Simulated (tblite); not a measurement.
# C2H5F3Si (SMILES C[SiH2]C(F)(F)F) at GFN1-xTB

Aim: a geometry optimisation of C2H5F3Si. Input form: a Python script.

The calculation is run with tblite 0.8.0.

## 1. Starting point

C2H5F3Si: 11 atoms, total charge 0, spin state singlet. As SMILES, `C[SiH2]C(F)(F)F`. The shape is that of a PBE0-D4/def2-TZVP optimisation. The run starts from this shape.

Bond lengths: C1–Si2 1.859 Å, Si2–C3 1.934 Å, C3–F4 1.349 Å, C3–F5 1.345 Å, C3–F6 1.349 Å, C1–H7 1.092 Å, C1–H8 1.092 Å, C1–H9 1.092 Å, Si2–H10 1.483 Å, Si2–H11 1.483 Å. Some angles: C1–Si2–C3 108.3°, Si2–C3–F4 111.8°, Si2–C3–F5 112.8°, Si2–C3–F6 111.8°, F4–C3–F5 106.7°, F4–C3–F6 106.5°, F5–C3–F6 106.7°, C1–Si2–H10 112.9°, C1–Si2–H11 112.9°, C3–Si2–H10 106.0°.

## 2. A structure relaxation at GFN1-xTB

File input.xyz:

```xyz
11
start geometry
C     -0.349500    -1.159800     1.051000
Si     0.666700    -0.359100    -0.284500
C     -0.163000     1.324600    -0.749800
F     -1.425000     1.155800    -1.194800
F      0.502600     1.984700    -1.713700
F     -0.238600     2.156100     0.309500
H      0.087500    -2.116600     1.345300
H     -1.368000    -1.341900     0.702100
H     -0.396700    -0.519400     1.934200
H      2.043100    -0.027000     0.157400
H      0.706200    -1.154300    -1.535900
```

File job.py:

```python
import json
import numpy as np
from tblite.interface import Calculator
from tblite.interface import symbols_to_numbers
from scipy.optimize import minimize

symbols = list(map(str, np.loadtxt("input.xyz", skiprows=2, usecols=0, dtype=str, ndmin=1)))
numbers = np.array(symbols_to_numbers(symbols))
positions = np.loadtxt("input.xyz", skiprows=2, usecols=(1, 2, 3), ndmin=2) / 0.52917721

xtb = Calculator("GFN1-xTB", numbers, positions, charge=0, uhf=0)
xtb.set("verbosity", 0)
xtb.set("accuracy", 0.01)
last, frames, energies, grads = [None], [], [], []

def fun(x):
    xtb.update(x.reshape(-1, 3))
    last[0] = xtb.singlepoint(last[0])
    return float(last[0].get('energy')), last[0].get('gradient').ravel()

def show(x):
    e, g = fun(x)
    frames.append(x.reshape(-1, 3).tolist())
    energies.append(e)
    grads.append(g.reshape(-1, 3).tolist())
    print(f"{len(energies) - 1:4d} {e:16.9f} {np.abs(g).max():12.3e} {np.linalg.norm(g):12.3e}")

print("step      energy/Eh       max grad     grad norm")
show(positions.ravel())
opt = minimize(fun, positions.ravel(), jac=True, method="BFGS", callback=show, options={"gtol": 3e-05, "maxiter": 500})
print("converged:", opt.success, "-", opt.message)
fun(opt.x)
res = last[0]
final = opt.x.reshape(-1, 3)
print("final geometry (angstrom)")
for s, p in zip(symbols, final * 0.529177210903):
    print(f"{s:<2} {p[0]:12.6f} {p[1]:12.6f} {p[2]:12.6f}")
print(f"Total energy: {res.get('energy') * 2625.4996:.8f} kJ/mol")
eps = np.atleast_2d(res.get("orbital-energies")) * 27.211386
occ = np.atleast_2d(res.get("orbital-occupations"))
filled = occ.sum(axis=0) if eps.shape[0] == 1 else occ[0]
homo = np.nonzero(filled > 0.5)[0].max()
print(f"HOMO {eps[0, homo]:.4f} eV")
if homo + 1 < eps.shape[1]:
    print(f"LUMO {eps[0, homo + 1]:.4f} eV, gap {eps[0, homo + 1] - eps[0, homo]:.4f} eV")
mu = res.get("dipole") * 2.541746
print(f"Dipole moment: {np.linalg.norm(mu):.4f} D, components " + " ".join(f"{c:.4f}" for c in mu))
q = res.get("charges")
print("Charges:", " ".join(f"{s}{i + 1}={c:+.4f}" for i, (s, c) in enumerate(zip(symbols, q))))
out = {k: np.asarray(res.get(k)).tolist() for k in ("energy", "gradient", "charges", "dipole", "orbital-energies", "orbital-occupations")}
out.update(symbols=symbols, positions=(positions * 0.529177210903).tolist(), final=final.tolist(), frames=frames, step_energies=energies, grads=grads, success=bool(opt.success))
json.dump(out, open("results.json", "w"))
```

On the command line:

```sh
$ python job.py
```

Output:

```text
step      energy/Eh       max grad     grad norm
   0    -24.216556510    1.334e-02    2.773e-02
   1    -24.217184071    9.051e-03    1.828e-02
   2    -24.217752976    3.720e-03    8.715e-03
   3    -24.217826807    2.741e-03    7.257e-03
   4    -24.217935104    2.104e-03    5.755e-03
   5    -24.218006211    2.227e-03    5.661e-03
   6    -24.218046440    2.058e-03    4.711e-03
   7    -24.218079993    1.531e-03    3.844e-03
   8    -24.218106343    1.441e-03    4.091e-03
   9    -24.218141830    1.686e-03    4.566e-03
  10    -24.218171320    1.523e-03    3.768e-03
  11    -24.218186736    9.221e-04    2.155e-03
  12    -24.218192421    5.291e-04    1.526e-03
  13    -24.218196249    5.771e-04    1.542e-03
  14    -24.218200607    6.039e-04    1.576e-03
  15    -24.218204375    6.607e-04    1.396e-03
  16    -24.218207445    5.099e-04    1.290e-03
  17    -24.218210612    6.797e-04    1.428e-03
  18    -24.218214640    6.570e-04    1.639e-03
  19    -24.218219152    5.897e-04    1.673e-03
  20    -24.218223712    6.530e-04    1.628e-03
  21    -24.218228861    8.103e-04    1.811e-03
  22    -24.218236000    1.183e-03    2.229e-03
  23    -24.218245321    1.133e-03    2.412e-03
  24    -24.218253346    7.376e-04    1.841e-03
  25    -24.218257189    4.466e-04    1.053e-03
  26    -24.218258692    2.524e-04    7.694e-04
  27    -24.218259632    3.028e-04    7.703e-04
  28    -24.218260836    2.792e-04    8.850e-04
  29    -24.218262692    5.363e-04    1.136e-03
  30    -24.218265661    7.976e-04    1.504e-03
  31    -24.218270425    9.537e-04    1.895e-03
  32    -24.218277584    1.018e-03    2.118e-03
  33    -24.218284599    9.554e-04    1.842e-03
  34    -24.218289343    5.716e-04    1.416e-03
  35    -24.218292842    5.525e-04    1.377e-03
  36    -24.218296736    7.986e-04    1.670e-03
  37    -24.218302730    8.694e-04    2.073e-03
  38    -24.218310790    1.045e-03    2.267e-03
  39    -24.218318906    1.077e-03    2.133e-03
  40    -24.218326792    1.054e-03    2.102e-03
  41    -24.218335908    9.250e-04    2.396e-03
  42    -24.218347273    1.214e-03    2.569e-03
  43    -24.218357241    9.806e-04    1.913e-03
  44    -24.218361291    4.605e-04    8.576e-04
  45    -24.218362034    1.598e-04    3.608e-04
  46    -24.218362241    1.581e-04    3.858e-04
  47    -24.218362459    1.505e-04    4.112e-04
  48    -24.218362795    1.830e-04    4.301e-04
  49    -24.218363306    1.862e-04    4.197e-04
  50    -24.218363706    1.537e-04    3.452e-04
  51    -24.218363854    8.403e-05    2.295e-04
  52    -24.218363933    6.299e-05    1.411e-04
  53    -24.218363963    4.946e-05    1.265e-04
  54    -24.218363996    4.590e-05    1.156e-04
  55    -24.218364021    4.018e-05    8.240e-05
  56    -24.218364031    1.693e-05    3.303e-05
converged: True - Optimization terminated successfully.
final geometry (angstrom)
C     -0.350971    -1.121015     1.026318
Si     0.719513    -0.360594    -0.324860
C     -0.119792     1.318271    -0.780633
F     -1.400802     1.054391    -1.151961
F      0.388427     2.129543    -1.720743
F     -0.208839     2.056972     0.357527
H      0.019405    -2.090990     1.380246
H     -1.385071    -1.295433     0.700727
H     -0.424449    -0.484421     1.918026
H      2.069495    -0.077960     0.139073
H      0.758386    -1.185665    -1.522921
Total energy: -63585.30507527 kJ/mol
HOMO -12.5979 eV
LUMO -5.8632 eV, gap 6.7347 eV
Dipole moment: 3.3603 D, components 0.6852 -2.9628 1.4298
Charges: C1=-0.1932 Si2=+0.3005 C3=+0.5517 F4=-0.2597 F5=-0.2530 F6=-0.2597 H7=+0.0658 H8=+0.0757 H9=+0.0757 H10=-0.0519 H11=-0.0519
```

Run time: 2.4 s. Hardware: 1 thread of Intel Xeon at 2.50GHz (Skylake/Cascade Lake), shared host.

The path in brief:

```csv
step,energy from the first frame kept (eV),largest force (eV/Å)
0,0.0000,0.9797
3,-0.0346,0.1635
6,-0.0405,0.1269
9,-0.0431,0.0991
12,-0.0445,0.0310
15,-0.0448,0.0351
18,-0.0451,0.0404
21,-0.0455,0.0489
24,-0.0462,0.0398
27,-0.0463,0.0199
30,-0.0465,0.0464
33,-0.0470,0.0662
36,-0.0474,0.0474
39,-0.0480,0.0558
42,-0.0487,0.0823
45,-0.0491,0.0086
48,-0.0492,0.0114
51,-0.0492,0.0061
54,-0.0492,0.0033
56,-0.0492,0.0013
```

After the run. Bond lengths: C1–Si2 1.884 Å, Si2–C3 1.932 Å, C3–F4 1.360 Å, C3–F5 1.342 Å, C3–F6 1.360 Å, C1–H7 1.097 Å, C1–H8 1.098 Å, C1–H9 1.098 Å, Si2–H10 1.455 Å, Si2–H11 1.455 Å. Some angles: C1–Si2–C3 105.9°, Si2–C3–F4 107.8°, Si2–C3–F5 121.8°, Si2–C3–F6 107.6°, F4–C3–F5 106.4°, F4–C3–F6 105.8°, F5–C3–F6 106.4°, C1–Si2–H10 112.1°, C1–Si2–H11 112.1°, C3–Si2–H10 108.0°.

## 3. What came out

Level: GFN1-xTB.

| quantity | value |
| --- | --- |
| total energy at the end | -24.21836 Eh |
| dipole moment | 3.36 D |
| HOMO energy | -12.60 eV |
| LUMO energy | -5.86 eV |
| HOMO–LUMO gap | 6.73 eV |

**Reading.** At the final geometry: Bond lengths: C1–Si2 1.884 Å, Si2–C3 1.932 Å, C3–F4 1.360 Å, C3–F5 1.342 Å, C3–F6 1.360 Å, C1–H7 1.097 Å, C1–H8 1.098 Å, C1–H9 1.098 Å, Si2–H10 1.455 Å, Si2–H11 1.455 Å. Some angles: C1–Si2–C3 105.9°, Si2–C3–F4 107.8°, Si2–C3–F5 121.8°, Si2–C3–F6 107.6°, F4–C3–F5 106.4°, F4–C3–F6 105.8°, F5–C3–F6 106.4°, C1–Si2–H10 112.1°, C1–Si2–H11 112.1°, C3–Si2–H10 108.0°. The optimisation took 56 steps and changed the energy by -0.049 eV. Mulliken charges run from -0.26 on F6 to +0.55 on C3.
